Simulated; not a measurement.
**Si4Sn: a trial structure relaxed**

Aim: relax a trial structure of Si4Sn and see where it ends.

Computed with an electronic-structure code (DFT PBE, scalar-relativistic, plane waves, PAW, unless a step's input says otherwise).

### 1 Starting point

Symmetry: P6_3/mmc, No. 194, hexagonal system. The conventional cell has a = 2.916 Å, b = 2.916 Å, c = 24.132 Å, α = 90.00°, β = 90.00°, γ = 120.00°. Si (site symmetry 3m) has 12 Si at 2.92 to 2.94 Å as nearest neighbours. Si (site symmetry 3m) has 9 Si at 2.92 to 2.94 Å and 3 Sn at 2.94 Å as nearest neighbours. Sn (site symmetry -6m2) is surrounded by 6 Sn at 2.92 Å and 6 Si at 2.94 Å.

As a file:

```
CELL_PARAMETERS angstrom
2.91604 0.00000 0.00000
-1.45802 2.52536 0.00000
0.00000 0.00000 24.13227
ATOMIC_POSITIONS crystal
Si 0.66667 0.33333 0.95000
Si 0.66667 0.33333 0.15000
Si 0.66667 0.33333 0.35000
Si 0.66667 0.33333 0.55000
Si 0.33333 0.66667 0.85000
Si 0.33333 0.66667 0.05000
Si 0.33333 0.66667 0.45000
Si 0.33333 0.66667 0.65000
Sn 0.66667 0.33333 0.75000
Sn 0.33333 0.66667 0.25000
```

The start is an ordering of an alloy on its end members' structure types: elements ordered on the sites of the Yb type, Si/Sn on Yb (P6_3/mmc, No. 194).

### 2 A first look at the guess

The input, input.yaml:

```yaml
crystal:
  lattice:
    - [2.91603785, 0.0, 0.0]
    - [-1.45801892, 2.52536285, 0.0]
    - [0.0, 0.0, 24.13227208]
  atoms:
    - { symbol: Si, position: [0.66666667, 0.33333333, 0.95] }
    - { symbol: Si, position: [0.66666667, 0.33333333, 0.15] }
    - { symbol: Si, position: [0.66666667, 0.33333333, 0.35] }
    - { symbol: Si, position: [0.66666667, 0.33333333, 0.55] }
    - { symbol: Si, position: [0.33333333, 0.66666667, 0.85] }
    - { symbol: Si, position: [0.33333333, 0.66666667, 0.05] }
    - { symbol: Si, position: [0.33333333, 0.66666667, 0.45] }
    - { symbol: Si, position: [0.33333333, 0.66666667, 0.65] }
    - { symbol: Sn, position: [0.66666667, 0.33333333, 0.75] }
    - { symbol: Sn, position: [0.33333333, 0.66666667, 0.25] }
basis:
  ecutwfc: 420
kpoints:
  mp_grid: { grid: [6, 6, 1] }
hamiltonian:
  xc: pbe
scf:
  occupations: { method: gaussian, width: 0.1 }
  lower_state_search: "off"
output:
  forces: true
  stress: true
  eigenvalues: true
```

Command:

```bash
dft run input.yaml --threads 1 --pin off --max-ram 2560MiB --backend cpu --events-out ev --progress --plain --runs-dir out
```

The log of the run (excerpt; [...] marks lines left out):

```text
[...]
SCF converged after 7 iterations
Free energy (F): -17127.364941 eV
[...]
E sigma→0 (E₀):  -17127.339185 eV
Entropy (-TS):   -0.051512 eV (-5.151 meV/atom)
Fermi energy:    10.244544 eV
[...]
--- Forces (eV/Å), atoms counted from 1 ---
  atom   1  Si     0.00000000    -0.00000000    -0.21009700
  atom   2  Si     0.00000000    -0.00000000    -1.48384994
  atom   3  Si     0.00000000    -0.00000000     1.48384994
  atom   4  Si     0.00000000    -0.00000000     0.21009700
  atom   5  Si    -0.00000000     0.00000000     1.48384994
  atom   6  Si    -0.00000000     0.00000000     0.21009700
  atom   7  Si    -0.00000000     0.00000000    -0.21009700
  atom   8  Si    -0.00000000    -0.00000000    -1.48384994
[...]
--- Stress (GPa, compression-positive) ---
        2.830642      -0.000000      -0.000000
       -0.000000       2.830642       0.000000
       -0.000000       0.000000      -1.477960
  P = ⅓ Tr σ = 1.3944 GPa (13.944 kbar)
--- Band table (eV; the first three rows and the last of 7) ---
[...]
```

It took 5 s on 1 thread of Intel Xeon Platinum 8259CL at 2.50GHz (Skylake/Cascade Lake), shared host; peak memory 0.46 GiB.

The probe gives pressure 1.4 GPa, largest force 1.48 eV/Å, gap on this mesh none (metal). A guess like this is first relaxed loosely on the coarse mesh.

### 3 Rough relaxation on the coarse mesh

input.yaml, as its differences from that of step 2:

```diff
@@ -29 +29,6 @@
   eigenvalues: true
+relax:
+  adjacent_minimum: "off"
+  f_tol: 0.04
+  max_steps: 70
+  cell: { stress_tol: 0.4 }
```

Command:

```bash
dft run input.yaml --threads 1 --pin off --max-ram 2560MiB --backend cpu --events-out ev --progress --plain --runs-dir out
```

The log of the run:

```text
Warning: RAYON_NUM_THREADS=1 ignored (pool sized by the plan → 1); use --threads N
Engine: dft, x86_64-unknown-linux-gnu
Pseudopotentials: kind: paw
Pseudopotential: Si, paw, valence charge 4, recommended cutoff 420 eV (normal), Si.paw
Pseudopotential: Sn, paw, valence charge 14, recommended cutoff 420 eV (normal), Sn.paw
Functional definition: PBE
  parameter kappa = 0.804
  parameter beta = 0.06672455060314922
  exchange = pbe_x(kappa = kappa, mu = beta*pi^2/3)
  correlation = pbe_c(beta = beta)
Crystal: 10 atoms, lattice volume = 177.711 Å³
Basis set: ecut = 420 eV, 3441 PW (Γ), exchange–correlation on 40×40×324 points (8 copies of the dense FFT grid, shifted against one another)
Bands: 40, of which v1, the nominal top of the filled ones, is band 30 counted from 1 (29 counted from 0)
Symmetry: 24 space group operations
Space group: P63/mmc (ITA 194), of the structure as read, at distance tolerance 5.6e-5 Å
k-points: 7 of 36
Non-local potential: Si, projectors of the file, l = 0: 2, l = 1: 2, l = 2: 2
Non-local potential: Sn, projectors of the file, l = 0: 2, l = 1: 2, l = 2: 2, l = 3: 2
PAW form: soft (Blöchl's): semilocal exchange-correlation on the pseudo side does not see the compensation charge
PAW one-centre angular grid: Si, 110 points (default); XC on 64 Gauss nodes
PAW one-centre angular grid: Sn, 590 points (default); XC on 64 Gauss nodes
Initial density: superposition of atomic densities (neutral atoms: chi_scale 0, normalization atom), corrected by the library's trained network
Initial wavefunctions: pseudopotential atomic-orbital guess
Functional: x = pbe(κ = 0.804, μ = 0.2195149727645171), c = pbe(β = 0.06672455060314922)
SCF iter   1: F=—  HF=-17127.410368 eV  |F-HF|=—  |Δ(HF+E_count)|=         —  Δρ=5.00e-3  dr2=9.52e-1  ethr=1.77e-3  ⟨swp⟩=6.1  Hψ=1286  notcnv=0
preconditioner: auto → Kerker (q_TF=auto, 2.277 Å⁻¹)  [metal: Δε(μ)=0.083 eV  Ē_g=7.639 eV  σ=0.100 eV  W_gap=0.43  n_scr=16 (ndim 8)  ℏωp=17.6 eV  f_vac=0.000  D(μ)=6.97/eV (n_scr^D=62)]
SCF iter   2: F=—  HF=-17127.374038 eV  |F-HF|=—  |Δ(HF+E_count)|=   3.63e-2  Δρ=2.42e-3  dr2=1.75e-1  ethr=1.59e-3  ⟨swp⟩=1.0  Hψ=336  notcnv=0
SCF iter   3: F=—  HF=-17127.364764 eV  |F-HF|=—  |Δ(HF+E_count)|=   9.27e-3  Δρ=5.11e-4  dr2=1.13e-3  ethr=2.92e-4  ⟨swp⟩=1.1  Hψ=258  notcnv=0  defer=4
SCF iter   4: F=—  HF=-17127.364896 eV  |F-HF|=—  |Δ(HF+E_count)|=   1.33e-4  Δρ=1.94e-4  dr2=7.30e-5  ethr=1.88e-6  ⟨swp⟩=2.1  Hψ=334  notcnv=0  defer=4
SCF iter   5: F=—  HF=-17127.364943 eV  |F-HF|=—  |Δ(HF+E_count)|=   4.72e-5  Δρ=5.13e-5  dr2=1.20e-5  ethr=1.22e-7  ⟨swp⟩=2.4  Hψ=449  notcnv=0  defer=4
SCF iter   6: F=—  HF=-17127.364941 eV  |F-HF|=—  |Δ(HF+E_count)|=   2.38e-6  Δρ=1.26e-5  dr2=1.27e-6  ethr=2.01e-8  ⟨swp⟩=2.3  Hψ=440  notcnv=0  defer=4
SCF iter   7: F=-17127.364941 eV  HF=-17127.364941 eV  |F-HF|=5.10e-8  |Δ(HF+E_count)|=   1.44e-7  Δρ=3.28e-6  dr2=6.44e-8  ethr=1.67e-10  ⟨swp⟩=9.3  Hψ=1524  notcnv=0
SCF 1 converged in 7 iterations: F = -17127.364941 eV  dr2 = 6.44e-8
relax step   1: F+E_penalty+E_count = -17127.36494079 eV  Δ(F+E_penalty+E_count) = +0.000e0 eV  max|allowed force component| = 1.484e0 eV/Å  Δτ_max = 0.0000 Å  P = +1.394 GPa  Ω = 177.711 Å³  (7 SCF iters, dr2 threshold 1.00e-7 eV, accepted)
Crystal: 10 atoms, lattice volume = 180.386 Å³
Basis set: ecut = 420 eV, 3465 PW (Γ), exchange–correlation on 40×40×324 points (8 copies of the dense FFT grid, shifted against one another)
Initial density: handed on by an earlier stage of this run
Initial wavefunctions: those handed on with the density
iter 1 solved again at ethr=2.16e-3 eV; its pass at ethr=3.10e-3 eV (dr2=1.29e0 eV) is discarded
SCF iter   1: F=—  HF=-17128.580640 eV  |F-HF|=—  |Δ(HF+E_count)|=         —  Δρ=7.09e-3  dr2=1.28e0  ethr=2.16e-3  ⟨swp⟩=1.0  Hψ=1642  notcnv=0
preconditioner: auto → Kerker (q_TF=auto, 2.271 Å⁻¹)  [metal: Δε(μ)=0.022 eV  Ē_g=7.553 eV  σ=0.100 eV  W_gap=0.12  n_scr=16 (ndim 8)  ℏωp=17.5 eV  f_vac=0.000  D(μ)=4.88/eV (n_scr^D=16)]
SCF iter   2: F=—  HF=-17128.508572 eV  |F-HF|=—  |Δ(HF+E_count)|=   7.21e-2  Δρ=4.29e-3  dr2=4.41e-1  ethr=2.14e-3  ⟨swp⟩=1.0  Hψ=280  notcnv=0
SCF iter   3: F=—  HF=-17128.471132 eV  |F-HF|=—  |Δ(HF+E_count)|=   3.74e-2  Δρ=8.65e-4  dr2=2.20e-3  ethr=7.34e-4  ⟨swp⟩=3.4  Hψ=399  notcnv=0
SCF iter   4: F=—  HF=-17128.471536 eV  |F-HF|=—  |Δ(HF+E_count)|=   4.04e-4  Δρ=2.31e-4  dr2=1.23e-4  ethr=3.66e-6  ⟨swp⟩=2.1  Hψ=403  notcnv=0
SCF iter   5: F=—  HF=-17128.471600 eV  |F-HF|=—  |Δ(HF+E_count)|=   6.46e-5  Δρ=5.06e-5  dr2=1.24e-5  ethr=2.06e-7  ⟨swp⟩=2.0  Hψ=478  notcnv=0
SCF iter   6: F=-17128.471597 eV  HF=-17128.471597 eV  |F-HF|=3.64e-7  |Δ(HF+E_count)|=   3.56e-6  Δρ=1.75e-5  dr2=8.74e-7  ethr=1.67e-9  ⟨swp⟩=8.4  Hψ=1543  notcnv=0
SCF 2 converged in 6 iterations: F = -17128.471597 eV  dr2 = 8.74e-7
relax step   2: F+E_penalty+E_count = -17128.47159655 eV  Δ(F+E_penalty+E_count) = -1.107e0 eV  max|allowed force component| = 1.027e0 eV/Å  Δτ_max = 0.1949 Å  P = -1.381 GPa  Ω = 180.386 Å³  energy of the carried Pulay correction = -5.936e-4 eV  (6 SCF iters, dr2 threshold 1.00e-6 eV, accepted)
Crystal: 10 atoms, lattice volume = 177.283 Å³
Basis set: ecut = 420 eV, 3365 PW (Γ), exchange–correlation on 40×40×324 points (8 copies of the dense FFT grid, shifted against one another)
iter 1 solved again at ethr=1.67e-3 eV; its pass at ethr=3.10e-3 eV (dr2=1.00e0 eV) is discarded
SCF iter   1: F=—  HF=-17129.621063 eV  |F-HF|=—  |Δ(HF+E_count)|=         —  Δρ=9.14e-3  dr2=1.03e0  ethr=1.67e-3  ⟨swp⟩=1.0  Hψ=1613  notcnv=0
preconditioner: auto → none  [insulator: Δε(μ)=0.136 eV  Ē_g=7.637 eV  σ=0.100 eV  W_gap=0.65  n_scr=16 (ndim 8)  ℏωp=17.6 eV  f_vac=0.000  D(μ)=4.30/eV (n_scr^D=14)  ε∞_Penn≈6.3]
SCF iter   2: F=—  HF=-17129.564422 eV  |F-HF|=—  |Δ(HF+E_count)|=   5.66e-2  Δρ=6.29e-3  dr2=1.33e0  ethr=1.67e-3  ⟨swp⟩=3.6  Hψ=544  notcnv=0  defer=4
SCF iter   3: F=—  HF=-17129.485163 eV  |F-HF|=—  |Δ(HF+E_count)|=   7.93e-2  Δρ=3.01e-3  dr2=1.09e-1  ethr=1.67e-3  ⟨swp⟩=3.0  Hψ=413  notcnv=0  defer=9
SCF iter   4: F=—  HF=-17129.477130 eV  |F-HF|=—  |Δ(HF+E_count)|=   8.03e-3  Δρ=1.47e-3  dr2=4.38e-3  ethr=1.82e-4  ⟨swp⟩=1.7  Hψ=303  notcnv=0  defer=10
SCF iter   5: F=—  HF=-17129.476626 eV  |F-HF|=—  |Δ(HF+E_count)|=   5.04e-4  Δρ=2.85e-4  dr2=2.86e-4  ethr=7.29e-6  ⟨swp⟩=1.9  Hψ=340  notcnv=0  defer=10
SCF iter   6: F=—  HF=-17129.476636 eV  |F-HF|=—  |Δ(HF+E_count)|=   9.38e-6  Δρ=8.26e-5  dr2=6.66e-6  ethr=4.76e-7  ⟨swp⟩=1.6  Hψ=296  notcnv=0  defer=10
SCF iter   7: F=—  HF=-17129.476638 eV  |F-HF|=—  |Δ(HF+E_count)|=   2.46e-6  Δρ=1.36e-5  dr2=1.93e-6  ethr=1.67e-9  ⟨swp⟩=10.4  Hψ=1421  notcnv=0
SCF iter   8: F=-17129.476638 eV  HF=-17129.476638 eV  |F-HF|=6.55e-8  |Δ(HF+E_count)|=   1.20e-7  Δρ=2.62e-6  dr2=7.41e-8  ethr=1.67e-9  ⟨swp⟩=4.1  Hψ=820  notcnv=0
the search or the solves at the SCF's close seem to have found levels that the self-consistency loop had missed (the run counts 4). By its estimate they hold under 1e-12 electrons; where the run keeps them, the occupations were computed again with them
SCF 3 converged in 8 iterations: F = -17129.476638 eV  dr2 = 7.41e-8
relax step   3: F+E_penalty+E_count = -17129.47663798 eV  Δ(F+E_penalty+E_count) = -1.005e0 eV  max|allowed force component| = 5.536e-1 eV/Å  Δτ_max = 0.1952 Å  P = +0.796 GPa  Ω = 177.283 Å³  energy of the carried Pulay correction = +9.587e-5 eV  (8 SCF iters, dr2 threshold 1.00e-6 eV, accepted)
[... from here on, the SCF cycles and remarks between the steps are left out ...]
relax step   4: F+E_penalty+E_count = -17129.71378646 eV  Δ(F+E_penalty+E_count) = -2.371e-1 eV  max|allowed force component| = 1.413e-1 eV/Å  Δτ_max = 0.1771 Å  P = +2.364 GPa  Ω = 174.968 Å³  energy of the carried Pulay correction = +6.182e-4 eV  (6 SCF iters, dr2 threshold 1.00e-6 eV, accepted)
relax step   5: F+E_penalty+E_count = -17129.78640302 eV  Δ(F+E_penalty+E_count) = -7.262e-2 eV  max|allowed force component| = 8.542e-2 eV/Å  Δτ_max = 0.0180 Å  P = -0.693 GPa  Ω = 181.004 Å³  energy of the carried Pulay correction = -7.296e-4 eV  (6 SCF iters, dr2 threshold 1.00e-6 eV, accepted)
relax step   6: F+E_penalty+E_count = -17129.84104087 eV  Δ(F+E_penalty+E_count) = -5.464e-2 eV  max|allowed force component| = 1.111e-1 eV/Å  Δτ_max = 0.0087 Å  P = -0.006 GPa  Ω = 179.140 Å³  energy of the carried Pulay correction = -3.181e-4 eV  (5 SCF iters, dr2 threshold 1.00e-6 eV, accepted)
relax step   7: F+E_penalty+E_count = -17129.17566105 eV  Δ(F+E_penalty+E_count) = +6.654e-1 eV  max|allowed force component| = 5.791e-1 eV/Å  Δτ_max = 0.0269 Å  P = +2.812 GPa  Ω = 173.261 Å³  energy of the carried Pulay correction = +1.008e-3 eV  (7 SCF iters, dr2 threshold 1.00e-6 eV, rejected (line search))
relax step   8: F+E_penalty+E_count = -17129.85191563 eV  Δ(F+E_penalty+E_count) = -1.087e-2 eV  max|allowed force component| = 1.002e-1 eV/Å  Δτ_max = 0.0241 Å  P = +0.061 GPa  Ω = 178.818 Å³  energy of the carried Pulay correction = -2.466e-4 eV  (8 SCF iters, accepted)
relax step   9: F+E_penalty+E_count = -17129.85534069 eV  Δ(F+E_penalty+E_count) = -3.425e-3 eV  max|allowed force component| = 5.847e-2 eV/Å  Δτ_max = 0.0138 Å  P = -0.107 GPa  Ω = 178.858 Å³  energy of the carried Pulay correction = -2.555e-4 eV  (6 SCF iters, dr2 threshold 6.28e-7 eV, accepted)
relax step  10: F+E_penalty+E_count = -17129.85756251 eV  Δ(F+E_penalty+E_count) = -2.222e-3 eV  max|allowed force component| = 9.096e-3 eV/Å  Δτ_max = 0.0153 Å  P = -0.089 GPa  Ω = 178.386 Å³  energy of the carried Pulay correction = -1.505e-4 eV  (6 SCF iters, dr2 threshold 2.14e-7 eV, accepted)
Basis set: ecut = 420 eV, 3459 PW (Γ), exchange–correlation on 48×48×320 points (8 copies of the dense FFT grid, shifted against one another)
Initial wavefunctions: pseudopotential atomic-orbital guess (no wavefunctions were taken with the density)
iter 1 solved again at ethr=4.56e-7 eV; its pass at ethr=3.10e-3 eV (dr2=2.74e-4 eV) is discarded
SCF iter   1: F=—  HF=-17129.858743 eV  |F-HF|=—  |Δ(HF+E_count)|=         —  Δρ=5.08e-5  dr2=5.15e-7  ethr=4.56e-7  ⟨swp⟩=2.9  Hψ=1977  notcnv=0
preconditioner: auto → none  [insulator: Δε(μ)=0.181 eV  Ē_g=7.584 eV  σ=0.100 eV  W_gap=0.76  n_scr=16 (ndim 8)  ℏωp=17.6 eV  f_vac=0.000  D(μ)=3.33/eV (n_scr^D=12)  ε∞_Penn≈6.4]
SCF iter   2: F=—  HF=-17129.858763 eV  |F-HF|=—  |Δ(HF+E_count)|=   1.94e-5  Δρ=2.56e-5  dr2=1.34e-7  ethr=8.58e-10  ⟨swp⟩=2.3  Hψ=510  notcnv=0
SCF iter   3: F=—  HF=-17129.858764 eV  |F-HF|=—  |Δ(HF+E_count)|=   1.14e-6  Δρ=3.71e-6  dr2=1.50e-7  ethr=2.24e-10  ⟨swp⟩=2.0  Hψ=458  notcnv=0
SCF iter   4: F=—  HF=-17129.858764 eV  |F-HF|=—  |Δ(HF+E_count)|=  2.91e-10  Δρ=1.42e-6  dr2=1.98e-8  ethr=2.24e-10  ⟨swp⟩=1.9  Hψ=320  notcnv=0
iter 5 did not close the SCF: its close was put off for the readings that it lacked (scf_convergence_deferred on its scf_iter line)
SCF iter   5: F=-17129.858764 eV  HF=-17129.858764 eV  |F-HF|=1.20e-10  |Δ(HF+E_count)|=  3.06e-10  Δρ=5.16e-7  dr2=5.16e-10  ethr=3.30e-11  ⟨swp⟩=1.6  Hψ=303  notcnv=0
SCF iter   6: F=-17129.858764 eV  HF=-17129.858764 eV  |F-HF|=3.64e-12  |Δ(HF+E_count)|=  2.22e-10  Δρ=1.79e-7  dr2=4.62e-11  ethr=1.00e-12  ⟨swp⟩=3.0  Hψ=917  notcnv=0
SCF 11 converged in 6 iterations: F = -17129.858764 eV  dr2 = 4.62e-11
relax step  11: F+E_penalty+E_count = -17129.85876368 eV  Δ(F+E_penalty+E_count) = -1.201e-3 eV  max|allowed force component| = 9.283e-3 eV/Å  Δτ_max = 0.0000 Å  P = -0.090 GPa  Ω = 178.386 Å³  stress off target by 2.54e-1 GPa  SCF on the basis re-selected at this cell (its energy is not comparable with the rows above)  (6 SCF iters)
basis re-selected at this cell: Δ(F+E_penalty+E_count) = -1.201e-3 eV, ΔP = -0.001 GPa vs the last step (what re-selecting the basis moved, of the pressure what is left beyond the Pulay correction that the steps carried, after the strain that the cell walked since its last selection, with what the two solves' SCF thresholds leave and, on support functions, any second-order correction that the steps lacked; it is no measure of the basis error at this ecutwfc). The dense FFT grid was sized anew with the basis: this SCF ran on 24×24×160 points, the steps before it on 20×20×162, so part of this shift can come from that change (see relax.cell in the input reference). This SCF's stress stands 2.54e-1 GPa from its target on what of the cell is left free (relax.cell.stress_tol is 4.00e-1 GPa) and its largest allowed force component is 9.28e-3 eV/Å (relax.f_tol is 4.00e-2 eV/Å): within both
SCF converged after 6 iterations
Free energy (F): -17129.858764 eV
Harris-Foulkes:  -17129.858764 eV  (|F-HF|=3.64e-12)
Internal energy: -17129.842110 eV  (E = F + TS)
E sigma→0 (E₀):  -17129.850437 eV
Entropy (-TS):   -0.016653 eV (-1.665 meV/atom)
Fermi energy:    10.230043 eV
--- Per-component energies (eV) ---
  E_band       = -41.580214
  E_kinetic    = 690.334731
  E_local      = -3482.886408  (includes V_loc(G=0)·N_el)
  E_nonlocal   = 139.215236
  E_hartree    = 1951.923962
  E_xc         = -1209.898562
  E_vxc        = -569.924498  (∫ρ·V_xc dr)
  E_paw        = -12367.417013  (= ΣΔE_a)
  E_vpaw       = -722.167266  (= ΣTr[D̂ρ^β])
  E_aug_tail   = 0.000058  (compensation charges beyond the density's cutoff)
  E_ewald      = -2851.114114
  E_smearing   = -0.016653  (= −TS)
  E_closure    = -0.000000  (closes the sum)
  Σ components = -17129.858764   (vs F -17129.858764, Δ=0.00e0)
--- Forces (eV/Å), atoms counted from 1 ---
  atom   1  Si     0.00000000    -0.00000000     0.00423187
  atom   2  Si     0.00000000    -0.00000000    -0.00928294
  atom   3  Si     0.00000000    -0.00000000     0.00928294
  atom   4  Si     0.00000000    -0.00000000    -0.00423187
  atom   5  Si     0.00000000     0.00000000     0.00928294
  atom   6  Si    -0.00000000     0.00000000    -0.00423187
  atom   7  Si     0.00000000     0.00000000     0.00423187
  atom   8  Si     0.00000000     0.00000000    -0.00928294
  atom   9  Sn    -0.00000000     0.00000000    -0.00000000
  atom  10  Sn     0.00000000     0.00000000     0.00000000
  max |Σ_I F_I| component: 1.67e-16 eV/Å
--- Stress (GPa, compression-positive) ---
       -0.008612       0.000000      -0.000000
        0.000000      -0.008612       0.000000
       -0.000000       0.000000      -0.253677
  P = ⅓ Tr σ = -0.0903 GPa (-0.903 kbar)
--- Band table (eV; the first three rows and the last of 7) ---
  k-point 0: bands = ["-11.8544", "-11.8544", "-11.8380", "-11.8380", "-11.8380", "-11.8380", "-11.5747", "-11.5747", "-11.5747", "-11.5747", "-3.3378", "-3.2868", "-2.4411", "-2.1037", "-1.5758", "-0.9123", "0.2230", "1.1377", "2.6211", "4.2787", "4.8002", "7.1683", "8.0690", "10.9559", "11.4169", "14.4070", "14.6048", "14.6048", "14.6114", "14.6114", "15.5409", "15.5409", "15.5655", "15.5655", "15.9444", "16.9006", "16.9006", "16.9039", "16.9039", "17.0886"]
  k-point 1: bands = ["-11.8780", "-11.8780", "-11.7733", "-11.7733", "-11.7491", "-11.7491", "-11.6267", "-11.6267", "-11.5861", "-11.5861", "-2.7561", "-2.7077", "-1.8446", "-1.5261", "-0.9498", "-0.2998", "0.8031", "1.7104", "3.2150", "4.8358", "5.3925", "7.6752", "8.6843", "10.6644", "10.6772", "11.4694", "11.6801", "11.8230", "11.8712", "12.9982", "13.0087", "13.7263", "13.8587", "13.9915", "14.0362", "14.8103", "14.9949", "15.4776", "15.6726", "15.8112"]
  k-point 2: bands = ["-11.9528", "-11.9528", "-11.7277", "-11.7277", "-11.6216", "-11.6216", "-11.6088", "-11.6088", "-11.5669", "-11.5669", "-1.0333", "-0.9936", "-0.0727", "0.1815", "0.9530", "1.5727", "2.5090", "3.4208", "4.9169", "5.7965", "5.9530", "6.5927", "6.9343", "6.9882", "7.1777", "8.6059", "9.0391", "9.3448", "9.5257", "10.4373", "10.6688", "11.5187", "11.5333", "11.7891", "12.5197", "12.5856", "13.1147", "13.3652", "13.4523", "13.9614"]
  k-point 6: bands = ["-11.7157", "-11.7157", "-11.7123", "-11.7123", "-11.6885", "-11.6885", "-11.6861", "-11.6861", "-11.5883", "-11.5883", "2.9864", "2.9864", "3.0090", "3.0090", "4.0164", "4.0164", "4.1381", "4.1381", "5.0466", "5.0828", "5.4141", "5.4141", "5.9912", "6.1968", "6.3728", "6.3728", "6.5620", "6.5620", "7.1548", "7.7599", "7.8510", "7.8510", "8.4499", "9.0299", "9.0299", "9.3067", "10.7800", "10.7800", "10.8532", "10.9602"]
--- Relaxed structure (10 steps of the walk, 9 accepted, 1 SCFs on fresh bases) ---
  F+E_penalty+E_count = -17129.85876368 eV   max|allowed force component| = 9.283e-3 eV/Å   (the final SCF, on the basis selected at the relaxed cell)
  cell:  # Å, volume = 178.3858 Å³
    - [3.02271399549706, -2.9923559903659413e-9, 2.980096787997656e-33]
    - [-1.5113569951570736, 2.6177471099713934, 2.417256145376368e-33]
    - [3.334246945059675e-32, 3.7338054632693057e-32, 22.54423548887022]
  atoms:
    - { symbol: Si, position: [0.6666666666666667, 0.3333333333333333, 0.9550316023825435] }
    - { symbol: Si, position: [0.6666666666666667, 0.3333333333333333, 0.12864947695576112] }
    - { symbol: Si, position: [0.6666666666666667, 0.3333333333333333, 0.3713505230442388] }
    - { symbol: Si, position: [0.6666666666666667, 0.3333333333333333, 0.5449683976174565] }
    - { symbol: Si, position: [0.33333333333333326, 0.6666666666666665, 0.8713505230442389] }
    - { symbol: Si, position: [0.33333333333333326, 0.6666666666666665, 0.04496839761745642] }
    - { symbol: Si, position: [0.33333333333333326, 0.6666666666666665, 0.45503160238254364] }
    - { symbol: Si, position: [0.33333333333333326, 0.6666666666666665, 0.6286494769557612] }
    - { symbol: Sn, position: [0.6666666666666667, 0.3333333333333333, 0.7499999999999999] }
    - { symbol: Sn, position: [0.33333333333333326, 0.6666666666666665, 0.25] }
```

It took 51 s on 1 thread of Intel Xeon Platinum 8259CL at 2.50GHz (Skylake/Cascade Lake), shared host; peak memory 0.51 GiB.

Relaxation path:

```csv
step,energy from step 1 (eV/cell),largest force component (eV/Å),pressure (GPa),volume (Å³)
1,0.0000,1.4838,1.39,177.71
2,-1.1067,1.0268,-1.38,180.39
3,-2.1117,0.5536,0.80,177.28
4,-2.3488,0.1413,2.36,174.97
5,-2.4215,0.0854,-0.69,181.00
6,-2.4761,0.1111,-0.01,179.14
7,-1.8107,0.5791,2.81,173.26
8,-2.4870,0.1002,0.06,178.82
9,-2.4904,0.0585,-0.11,178.86
10,-2.4926,0.0091,-0.09,178.39
11,-2.4938,0.0093,-0.09,178.39
```

Step 1 is the start. Step 11 repeats the geometry before it on a plane-wave basis chosen anew for that cell, so its energy need not be comparable with the rows above. Step 7 was tried and not accepted.

|  | before | after | change |
| --- | --- | --- | --- |
| a (Å) | 2.916 | 3.023 | +3.7 % |
| b (Å) | 2.916 | 3.023 | +3.7 % |
| c (Å) | 24.132 | 22.544 | -6.6 % |
| volume (Å³/atom) | 17.77 | 17.84 | +0.4 % |
| shortest distance (Å) | 2.916 | 2.570 | -11.9 % |
| space group (0.01 Å) | P6_3/mmc | P6_3/mmc | same |

Forces and stress were held to the start's 24 operations: a distortion of lower symmetry was not tested.

(Continued in part 2 of 3.)
